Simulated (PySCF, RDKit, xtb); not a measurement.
**InBH3O+: a search for the lowest isomer**

Only the formula InBH3O+ is given (charge +1). Aim: find the structure of lowest free energy at 298.15 K, then its properties.

Plan: many cheap relaxations first (GFN2-xTB), then density-functional screening, relaxation at B3LYP-D3(BJ)/def2-SVP, vibrations (at GFN2-xTB) and a final energy. The numbers are computed, not measured.

3 further runs of the same task are left out: 3 set aside as unsound or not needed.

**1. Candidates**

All bonding patterns within simple valence rules are listed by program: one Lewis structure each, at most two rings and one unusual centre or charged pair. O–O, O–halogen and N–halogen bonds and N–N–N chains are not drawn. That gives 14 candidates.

```tsv
label	SMILES	spin
c034	B[OH+][In]	triplet
c164	[BH2][In+][OH]	singlet
c330	O[B+][InH2]	singlet
c338	[OH2+][BH][In]	singlet
c347	[B+]1[OH+][InH2-]1	singlet
c365	[BH+][InH][OH]	singlet
c405	[BH+][O][InH2]	singlet
c416	O[BH][InH+]	singlet
c440	[B+]=[O+][InH3-]	singlet
c535	B[OH+][In]	singlet
c643	[BH]1[OH+][InH]1	singlet
c746	[OH2+][BH][In]	triplet
c811	B[O][InH+]	singlet
c863	[BH2-]1[OH+][In+]1	singlet
```

Candidates are built by distance geometry, with a force field where one applies, in up to four conformers (letters a to d). 16 starts with atoms placed at random are added, to find patterns that the rules miss.

**2. First filter: tight binding**

All 33 starts are relaxed the same way. One of them, c378 (atoms placed at random), in full:

The input, start.xyz:

```xyz
6
c378
B     -0.498590     0.934330    -0.852170
In     0.216690    -0.760100     0.923950
O      0.908390     0.560910    -1.815090
H     -0.582360     0.668630    -1.917720
H      0.562140     0.928250     0.396610
H      1.941930    -0.868850    -0.056580
```

Run with:

```
$ xtb start.xyz --gfn 2 --opt --chrg 1
```

Log, cut to the lines that bear on the results:

```text
* xtb version 6.7.1
[...]
          :  # basis functions                  21          :
[...]
          :  # electrons                        14          :
[...]
          :  Hamiltonian                  GFN2-xTB          :
[...]
          :  net charge                          1          :
          :  unpaired electrons                  0          :
[...]
   *** convergence criteria satisfied after 28 iterations ***
[...]
   *** GEOMETRY OPTIMIZATION CONVERGED AFTER 32 ITERATIONS ***
[...]
   *** convergence criteria satisfied after 3 iterations ***
[...]
         ::                     SUMMARY                     ::
         :::::::::::::::::::::::::::::::::::::::::::::::::::::
         :: total energy              -7.751180674528 Eh    ::
         :: gradient norm              0.000440410663 Eh/a0 ::
         :: HOMO-LUMO gap              5.146282231981 eV    ::
         ::.................................................::
         :: SCC energy                -7.804147526610 Eh    ::
         :: -> isotropic ES            0.124308308846 Eh    ::
         :: -> anisotropic ES          0.000904487574 Eh    ::
         :: -> anisotropic XC         -0.000912573766 Eh    ::
         :: -> dispersion             -0.002343435285 Eh    ::
         :: repulsion energy           0.052966852082 Eh    ::
         :: add. restraining           0.000000000000 Eh    ::
         :: total charge               1.000000000000 e     ::
         :::::::::::::::::::::::::::::::::::::::::::::::::::::
[...]
         7        2.0000           -0.5879342             -15.9985 (HOMO)
         8                         -0.3988118             -10.8522 (LUMO)
[...]
          | TOTAL ENERGY               -7.751180674528 Eh   |
          | GRADIENT NORM               0.000440410663 Eh/α |
          | HOMO-LUMO GAP               5.146282231981 eV   |
           -------------------------------------------------
[...]
```

**3. Distinct minima at GFN2-xTB**

33 of the 33 relaxations converged; the search merged 16 into others by its test of bonds and energy. 17 distinct structures remain:

```tsv
label	start	SMILES after	spin	energy (kcal/mol)	note
c535a	drawn and random	[BH2][OH].[In] ‡	singlet	0.0	loosely bound
c941	random	[BH][O].[H][H].[In] ‡	singlet	2.4	fell apart
c024	random	[BH][O].[H][H].[In] ‡	singlet	2.7	fell apart
c172	random	[BH2][OH].[In] ‡	singlet	10.6	loosely bound
c972	random	[BH2][OH].[In] ‡	singlet	18.7	fell apart
c336	random	[B][OH].[H][H].[In] ‡	singlet	64.8	fell apart
c850	random	[B][OH].[H][H].[In] ‡	singlet	64.8	fell apart
c405a	drawn and random	[BH+][O][InH2]	singlet	65.5	
c365b	drawn	O[BH][InH+]	singlet	74.9	bonds changed
c811a	drawn	B[O][InH+]	singlet	80.3	
c338a	drawn	[BH][OH2].[In] ‡	singlet	94.3	loosely bound
c034a	drawn	[BH2][OH].[In] ‡	triplet	99.8	loosely bound
c164a	drawn	[BH2][In+][OH]	singlet	108.1	
c391	random	[H][H].[O][B][InH] ‡	singlet	112.9	fell apart
c347a	drawn	O[B+][InH2]	singlet	113.2	bonds changed
c746a	drawn	[OH2+][BH][In]	triplet	136.0	
c440a	drawn	[B][O].[InH3] ‡	singlet	174.1	loosely bound
```

‡ marks the bonded skeleton alone, with all bonds drawn single: no Lewis structure was assigned that passes a check against the bond lengths.

GFN2-xTB has no spin polarisation, so it can't rank spin states and is rough for open shells.

**4. Single points on the low minima**

A choice of the minima (the low ones first, few conformers of a pattern, up to a cap) and the lowest that fell apart get a single point at r2SCAN-D4/def2-SVP on the tight-binding geometry, and one at HF/STO-3G for comparison. Some singlets are also tried as triplets at the same geometry (label ending in t). The first, c535a:

The input, run.py:

```python
from pyscf import gto, dft

mol = gto.M(
    atom='''
B       -1.718261      -1.074108       0.821936
In      -4.335495      -1.389995       2.855477
O       -1.924675      -1.314053       2.137999
H       -0.640501      -1.018324       0.373294
H       -2.693965      -0.929665       0.181689
H       -1.114333      -1.430111       2.647106
''',
    basis='def2-svp',
    ecp={'In': 'def2-svp'},
    verbose=3,
    spin=0,
    max_memory=3720,
    charge=1,
)

mf = dft.RKS(mol, xc='r2scan')
mf = mf.density_fit(auxbasis='def2-universal-jkfit')
mf.max_cycle = 100
mf.conv_tol = 1e-09
mf.grids.level = 3
mf.disp = 'd4'
mf.kernel()
if not mf.converged:
    mf = mf.newton().run(mf.mo_coeff, mf.mo_occ)

etot = mf.e_tot
print(f'total energy: {etot:.8f} hartree')
```

Run with:

```
$ OMP_NUM_THREADS=2 python run.py
```

Log:

```text
converged SCF energy = -291.765072910759
total energy: -291.76507291 hartree
```

Wall time 7.5 s (2 threads of Intel Xeon at 2.70GHz, shared host); peak memory 0.33 GiB.

Relative energies in kcal/mol, each column from its lowest structure that stays in one piece:

```tsv
label	SMILES	spin	GFN2-xTB	HF/STO-3G	r2SCAN-D4/def2-SVP
c535a	[BH2][OH].[In] ‡	singlet	0.0	4.0	0.0
c172	[BH2][OH].[In] ‡	singlet	10.6	18.9	11.4
c941	[BH][O].[H][H].[In] ‡	singlet	2.4	34.6	12.6
c405a	[BH+][O][InH2]	singlet	65.5	0.0	33.2
c365b	O[BH][InH+]	singlet	74.9	46.5	47.1
c535at	[BH2][OH].[In] ‡	triplet	–	–	107.4
c172t	[BH2][OH].[In] ‡	triplet	–	–	116.7
c405at	[BH+][O][InH2]	triplet	–	–	159.4
```

‡ marks the bonded skeleton alone, with all bonds drawn single: no Lewis structure was assigned that passes a check against the bond lengths.

**5. Third filter: density-functional geometries**

3 candidates are relaxed at B3LYP-D3(BJ)/def2-SVP (chosen among the lowest in one piece). The first, c535a:

The input, calc.py:

```python
from pyscf import gto, dft
from pyscf.geomopt.geometric_solver import kernel as optimise

molecule = gto.Mole()
molecule.atom = [
    ('B', (-1.718261, -1.074108, 0.821936)),
    ('In', (-4.335495, -1.389995, 2.855477)),
    ('O', (-1.924675, -1.314053, 2.137999)),
    ('H', (-0.640501, -1.018324, 0.373294)),
    ('H', (-2.693965, -0.929665, 0.181689)),
    ('H', (-1.114333, -1.430111, 2.647106)),
]
molecule.max_memory = 3720
molecule.verbose = 3
molecule.ecp = {'In': 'def2-svp'}
molecule.charge = 1
molecule.basis = 'def2-svp'
molecule.spin = 0
molecule.build()

myscf = dft.RKS(molecule, xc='b3lyp')
myscf = myscf.density_fit(auxbasis='def2-universal-jkfit')
myscf.conv_tol = 1e-09
myscf.disp = 'd3bj'
myscf.max_cycle = 100
myscf.grids.level = 3
converged, mol_eq = optimise(myscf, maxsteps=120, convergence_set='GAU')
print('converged:', converged)
print(mol_eq.tostring())

myscf.reset(mol_eq)
molecule = mol_eq
myscf.kernel()
if not myscf.converged:
    myscf = myscf.newton().run(myscf.mo_coeff, myscf.mo_occ)
energy = myscf.e_tot
print('E(%s) = %.9f' % ('B3LYP', energy))
```

Run with:

```
$ OMP_NUM_THREADS=2 python calc.py
```

Log:

```text
#|     Arguments passed to driver run_optimizer():      |#
convergence_set           GAU
maxiter                   120
----------------------------------------------------------
Custom engine selected.
Bonds will be generated from interatomic distances less than 1.20 times sum of covalent radii
Creating artificial bond to isolated atom: 2-3
18 internal coordinates being used (instead of 18 Cartesians)
Internal coordinate system (atoms numbered from 1):
Distance 1-3
Distance 1-4
Distance 1-5
Distance 2-3
Distance 3-6
Angle 3-1-5
Angle 4-1-5
Angle 1-3-6
Angle 2-3-6
Out-of-Plane 1-3-4-5
Out-of-Plane 3-1-2-6
Dihedral 4-1-3-6
Dihedral 4-1-3-2
Dihedral 5-1-3-6
Dihedral 5-1-3-2
Translation-X 1-6
Translation-Y 1-6
Translation-Z 1-6
Rotation-A 1-6
Rotation-B 1-6
Rotation-C 1-6
> ===== Optimization Info: ====
> Job type: Energy minimization
> Maximum number of optimization cycles: 120
> Initial / maximum trust radius (Angstrom): 0.100 / 0.300
> Convergence Criteria:
> Will converge when all 5 criteria are reached:
>  |Delta-E| < 1.00e-06
>  RMS-Grad  < 3.00e-04
>  Max-Grad  < 4.50e-04
>  RMS-Disp  < 1.20e-03
>  Max-Disp  < 1.80e-03
> === End Optimization Info ===

Geometry optimization cycle 1
Cartesian coordinates (Angstrom)
 Atom        New coordinates             dX        dY        dZ
   B  -1.718261  -1.074108   0.821936    0.000000  0.000000  0.000000
  In  -4.335495  -1.389995   2.855477    0.000000  0.000000  0.000000
   O  -1.924675  -1.314053   2.137999    0.000000  0.000000  0.000000
   H  -0.640501  -1.018324   0.373294    0.000000  0.000000  0.000000
   H  -2.693965  -0.929665   0.181689    0.000000  0.000000  0.000000
   H  -1.114333  -1.430111   2.647106    0.000000  0.000000  0.000000

WARN: Mole.unit (angstrom) is changed to Bohr

converged SCF energy = -291.844401743852
--------------- DFRKS_Scanner gradients ---------------
         x                y                z
0 B     0.0009636965    -0.0014538684     0.0075947153
1 In     0.0019550676    -0.0000286651    -0.0001409162
2 O     0.0046305147     0.0023703886    -0.0131586215
3 H    -0.0144537116    -0.0003963863     0.0041272822
4 H     0.0133449818    -0.0017815253     0.0077439035
5 H    -0.0064179477     0.0013001375    -0.0061569064
----------------------------------------------
cycle 1: E = -291.844401744  dE = -291.844  norm(grad) = 0.0285113
Step    0 : Gradient = 1.164e-02/1.553e-02 (rms/max) Energy = -291.8444017439
Hessian Eigenvalues: 2.30000e-02 2.30000e-02 2.87590e-02 ... 2.70952e-01 5.42649e-01 5.46199e-01

Geometry optimization cycle 2
Cartesian coordinates (Angstrom)
 Atom        New coordinates             dX        dY        dZ
   B  -1.732303  -1.073244   0.818292   -0.014042  0.000864 -0.003644
  In  -4.339173  -1.383274   2.820671   -0.003678  0.006721 -0.034806
   O  -1.901874  -1.318938   2.158131    0.022801 -0.004885  0.020132
   H  -0.624063  -1.017369   0.366996    0.016438  0.000955 -0.006298
   H  -2.744773  -0.927952   0.177730   -0.050808  0.001713 -0.003959
   H  -1.086479  -1.436119   2.675081    0.027854 -0.006008  0.027975
converged SCF energy = -291.845768100849
--------------- DFRKS_Scanner gradients ---------------
         x                y                z
0 B    -0.0050501690    -0.0001606477     0.0015513404
1 In     0.0011123273     0.0000102213    -0.0002264305
2 O     0.0027717720     0.0003892952    -0.0024770386
3 H     0.0005913759    -0.0002562193     0.0012672742
4 H     0.0007612792     0.0002684199    -0.0015129223
5 H    -0.0001663658    -0.0002557285     0.0013861406
----------------------------------------------
cycle 2: E = -291.845768101  dE = -0.00136636  norm(grad) = 0.0070832
Step    1 : Displace = 3.400e-02/5.085e-02 (rms/max) Trust = 1.000e-01 (=) Grad = 2.892e-03/5.286e-03 (rms/max) E (change) = -291.8457681008 (-1.366e-03) Quality = 0.925
Hessian Eigenvalues: 2.29998e-02 2.30000e-02 2.87590e-02 ... 2.94502e-01 5.20685e-01 5.50417e-01

Geometry optimization cycle 3
Cartesian coordinates (Angstrom)
 Atom        New coordinates             dX        dY        dZ
   B  -1.714502  -1.074875   0.824577    0.017800 -0.001630  0.006285
  In  -4.353064  -1.379636   2.804367   -0.013892  0.003639 -0.016303
   O  -1.901987  -1.320491   2.166189   -0.000113 -0.001553  0.008058
   H  -0.623862  -1.009273   0.324798    0.000201  0.008096 -0.042198
   H  -2.747766  -0.934100   0.210068   -0.002993 -0.006147  0.032338
   H  -1.088880  -1.438323   2.687524   -0.002400 -0.002204  0.012443
converged SCF energy = -291.84578182768
--------------- DFRKS_Scanner gradients ---------------
         x                y                z
0 B     0.0024941212    -0.0003602344     0.0016013100
1 In     0.0007597810    -0.0000394371     0.0000907605
2 O    -0.0037463184    -0.0000855046     0.0009665977
3 H     0.0011178042     0.0005345669    -0.0030282713
4 H    -0.0008048400     0.0000523382    -0.0001464547
5 H     0.0002039876    -0.0001024086     0.0005122018
----------------------------------------------
cycle 3: E = -291.845781828  dE = -1.37268e-05  norm(grad) = 0.00601417
Step    2 : Displace = 2.583e-02/4.302e-02 (rms/max) Trust = 1.414e-01 (+) Grad = 2.455e-03/3.870e-03 (rms/max) E (change) = -291.8457818277 (-1.373e-05) Quality = 0.072
Hessian Eigenvalues: 2.29995e-02 2.30000e-02 2.87590e-02 ... 3.90492e-01 5.26481e-01 5.49208e-01

Geometry optimization cycle 4
Cartesian coordinates (Angstrom)
 Atom        New coordinates             dX        dY        dZ
   B  -1.722765  -1.074203   0.822083   -0.008263  0.000672 -0.002495
  In  -4.351318  -1.379954   2.806351    0.001747 -0.000318  0.001984
   O  -1.899496  -1.319996   2.163276    0.002491  0.000495 -0.002912
   H  -0.625150  -1.013290   0.346747   -0.001287 -0.004017  0.021949
   H  -2.749505  -0.932532   0.201573   -0.001739  0.001568 -0.008495
   H  -1.082685  -1.436642   2.677717    0.006195  0.001681 -0.009807
converged SCF energy = -291.845892287844
--------------- DFRKS_Scanner gradients ---------------
         x                y                z
0 B    -0.0001203491    -0.0000610936     0.0003506726
1 In     0.0006615126    -0.0000143040    -0.0000296900
2 O    -0.0005175132     0.0000464833    -0.0001887956
3 H     0.0001561195     0.0000530003    -0.0003140704
4 H    -0.0000012044     0.0000411532    -0.0002016293
5 H    -0.0001562073    -0.0000689733     0.0003747394
----------------------------------------------
cycle 4: E = -291.845892288  dE = -0.00011046  norm(grad) = 0.00110601
Step    3 : Displace = 1.163e-02/2.219e-02 (rms/max) Trust = 1.291e-02 (-) Grad = 4.515e-04/6.623e-04 (rms/max) E (change) = -291.8458922878 (-1.105e-04) Quality = 1.100
Hessian Eigenvalues: 2.29994e-02 2.30000e-02 2.87590e-02 ... 3.86796e-01 5.24273e-01 5.49440e-01

Geometry optimization cycle 5
Cartesian coordinates (Angstrom)
 Atom        New coordinates             dX        dY        dZ
   B  -1.723810  -1.074392   0.823270   -0.001045 -0.000189  0.001187
  In  -4.354846  -1.378458   2.799939   -0.003528  0.001496 -0.006413
   O  -1.896580  -1.320319   2.164885    0.002916 -0.000323  0.001609
   H  -0.626934  -1.013340   0.347732   -0.001784 -0.000049  0.000985
   H  -2.752690  -0.933473   0.206543   -0.003185 -0.000941  0.004970
   H  -1.077731  -1.436358   2.676036    0.004954  0.000284 -0.001681
converged SCF energy = -291.845901915284
--------------- DFRKS_Scanner gradients ---------------
         x                y                z
0 B    -0.0001310966     0.0000514338    -0.0002566390
1 In     0.0004729580    -0.0000100058    -0.0000260337
2 O    -0.0002542887     0.0000078333    -0.0000219595
3 H     0.0000094586    -0.0000122493     0.0000627243
4 H     0.0000483958     0.0000015465     0.0000009602
5 H    -0.0001238728    -0.0000437092     0.0002303870
----------------------------------------------
cycle 5: E = -291.845901915  dE = -9.62744e-06  norm(grad) = 0.000672474
Step    4 : Displace = 4.763e-03/7.150e-03 (rms/max) Trust = 1.826e-02 (+) Grad = 2.745e-04/4.738e-04 (rms/max) E (change) = -291.8459019153 (-9.627e-06) Quality = 1.568
Hessian Eigenvalues: 2.29882e-02 2.30000e-02 2.87566e-02 ... 4.51853e-01 5.22939e-01 5.49484e-01

Geometry optimization cycle 6
Cartesian coordinates (Angstrom)
 Atom        New coordinates             dX        dY        dZ
   B  -1.725106  -1.075005   0.827062   -0.001296 -0.000613  0.003792
  In  -4.362258  -1.375100   2.785655   -0.007412  0.003358 -0.014284
   O  -1.890738  -1.321048   2.169239    0.005842 -0.000729  0.004353
   H  -0.631239  -1.012706   0.345626   -0.004305  0.000633 -0.002106
   H  -2.758767  -0.935518   0.217597   -0.006077 -0.002045  0.011054
   H  -1.068554  -1.436090   2.675090    0.009177  0.000268 -0.000946
converged SCF energy = -291.845910765226
--------------- DFRKS_Scanner gradients ---------------
         x                y                z
0 B     0.0000387148     0.0001437125    -0.0007751704
1 In     0.0001402880    -0.0000042163    -0.0000108351
2 O    -0.0001010491    -0.0000562652     0.0002925879
3 H    -0.0000655354    -0.0000452382     0.0002582638
4 H     0.0000363677    -0.0000382522     0.0002080284
5 H    -0.0000289475    -0.0000071788     0.0000134357
----------------------------------------------
cycle 6: E = -291.845910765  dE = -8.84994e-06  norm(grad) = 0.000928448
Step    5 : Displace = 1.006e-02/1.563e-02 (rms/max) Trust = 2.583e-02 (+) Grad = 3.790e-04/7.893e-04 (rms/max) E (change) = -291.8459107652 (-8.850e-06) Quality = 1.256
Hessian Eigenvalues: 2.14343e-02 2.30000e-02 2.30198e-02 ... 4.51099e-01 5.22670e-01 5.49613e-01

Geometry optimization cycle 7
Cartesian coordinates (Angstrom)
 Atom        New coordinates             dX        dY        dZ
   B  -1.725664  -1.075353   0.829442   -0.000558 -0.000349  0.002380
  In  -4.365446  -1.373506   2.779361   -0.003188  0.001594 -0.006294
   O  -1.888442  -1.321266   2.171514    0.002296 -0.000218  0.002276
   H  -0.633553  -1.012291   0.343749   -0.002315  0.000415 -0.001876
   H  -2.760974  -0.936263   0.221969   -0.002207 -0.000745  0.004373
   H  -1.065243  -1.435989   2.675781    0.003310  0.000101  0.000691
converged SCF energy = -291.845912760359
--------------- DFRKS_Scanner gradients ---------------
         x                y                z
0 B     0.0000669108     0.0000923590    -0.0005092439
1 In     0.0000306779    -0.0000030399    -0.0000037205
2 O    -0.0000644218    -0.0000474516     0.0002402013
3 H    -0.0000348237    -0.0000247411     0.0001464411
4 H     0.0000131765    -0.0000256856     0.0001449207
5 H     0.0000075188     0.0000003414    -0.0000335088
----------------------------------------------
cycle 7: E = -291.84591276  dE = -1.99513e-06  norm(grad) = 0.000619422
Step    6 : Displace = 4.308e-03/6.670e-03 (rms/max) Trust = 3.652e-02 (+) Grad = 2.529e-04/5.219e-04 (rms/max) E (change) = -291.8459127604 (-1.995e-06) Quality = 1.466
Hessian Eigenvalues: 1.96597e-02 2.29985e-02 2.30011e-02 ... 4.13622e-01 5.03234e-01 5.49580e-01

Geometry optimization cycle 8
Cartesian coordinates (Angstrom)
 Atom        New coordinates             dX        dY        dZ
   B  -1.726087  -1.075527   0.831103   -0.000423 -0.000174  0.001661
  In  -4.367180  -1.372512   2.776238   -0.001734  0.000994 -0.003123
   O  -1.887626  -1.321196   2.172903    0.000816  0.000070  0.001389
   H  -0.634976  -1.012102   0.342752   -0.001423  0.000189 -0.000998
   H  -2.761840  -0.936499   0.223786   -0.000866 -0.000236  0.001817
   H  -1.064233  -1.435833   2.676888    0.001010  0.000156  0.001107
converged SCF energy = -291.845913376627
--------------- DFRKS_Scanner gradients ---------------
         x                y                z
0 B     0.0000294730     0.0000191022    -0.0001061103
1 In    -0.0000052443    -0.0000033360     0.0000002869
2 O    -0.0000201232    -0.0000173131     0.0000723857
3 H    -0.0000023796    -0.0000018243     0.0000147345
4 H     0.0000004029    -0.0000036853     0.0000284408
5 H     0.0000165462    -0.0000014986    -0.0000251673
----------------------------------------------
cycle 8: E = -291.845913377  dE = -6.16267e-07  norm(grad) = 0.000142948
Step    7 : Displace = 2.070e-03/3.109e-03 (rms/max) Trust = 5.165e-02 (+) Grad = 5.836e-05/1.118e-04 (rms/max) E (change) = -291.8459133766 (-6.163e-07) Quality = 1.231
Hessian Eigenvalues: 2.07399e-02 2.29968e-02 2.30053e-02 ... 4.12529e-01 4.94943e-01 5.49461e-01

Geometry optimization cycle 9
Cartesian coordinates (Angstrom)
 Atom        New coordinates             dX        dY        dZ
   B  -1.726250  -1.075503   0.831457   -0.000163  0.000024  0.000355
  In  -4.367547  -1.372231   2.776108   -0.000367  0.000281 -0.000130
   O  -1.887953  -1.321004   2.173165   -0.000327  0.000191  0.000261
   H  -0.635146  -1.012153   0.342993   -0.000170 -0.000051  0.000241
   H  -2.761813  -0.936425   0.223742    0.000027  0.000074 -0.000044
   H  -1.064743  -1.435665   2.677446   -0.000510  0.000168  0.000558
converged SCF energy = -291.845913397887
--------------- DFRKS_Scanner gradients ---------------
         x                y                z
0 B     0.0000057528    -0.0000011108     0.0000019227
1 In     0.0000006526    -0.0000038215     0.0000007318
2 O    -0.0000008865    -0.0000051621     0.0000069013
3 H     0.0000024621     0.0000026140    -0.0000104440
4 H     0.0000002941     0.0000027541    -0.0000032733
5 H     0.0000104488    -0.0000038378    -0.0000111907
----------------------------------------------
cycle 9: E = -291.845913398  dE = -2.12602e-08  norm(grad) = 2.27628e-05
Step    8 : Displace = 1.412e-04/1.954e-04 (rms/max) Trust = 7.305e-02 (+) Grad = 9.293e-06/1.578e-05 (rms/max) E (change) = -291.8459133979 (-2.126e-08) Quality = 0.576
Hessian Eigenvalues: 2.07399e-02 2.29968e-02 2.30053e-02 ... 4.12529e-01 4.94943e-01 5.49461e-01
Converged! =D

converged: True
B          -1.72625049       -1.07550349        0.83145705
In         -4.36754706       -1.37223069        2.77610810
O          -1.88795275       -1.32100443        2.17316462
H          -0.63514610       -1.01215268        0.34299274
H          -2.76181292       -0.93642471        0.22374217
H          -1.06474333       -1.43566525        2.67744610
converged SCF energy = -291.84591339789
E(B3LYP) = -291.845913398
```

Wall time 35 s (2 threads of Intel Xeon at 2.70GHz, shared host); peak memory 0.72 GiB.

Energy change by step (eV): 0.0000, -0.0372, -0.0376, -0.0406, -0.0408, -0.0411, -0.0411, -0.0411, -0.0411.

After the run. Bond lengths: B1–O3 1.374 Å, B1–H4 1.197 Å, B1–H5 1.209 Å, O3–H6 0.972 Å. Angles: B1–O3–H6 115.3°, O3–B1–H4 121.0°, O3–B1–H5 114.3°, H4–B1–H5 124.7°.

[end of part 1 of 3]
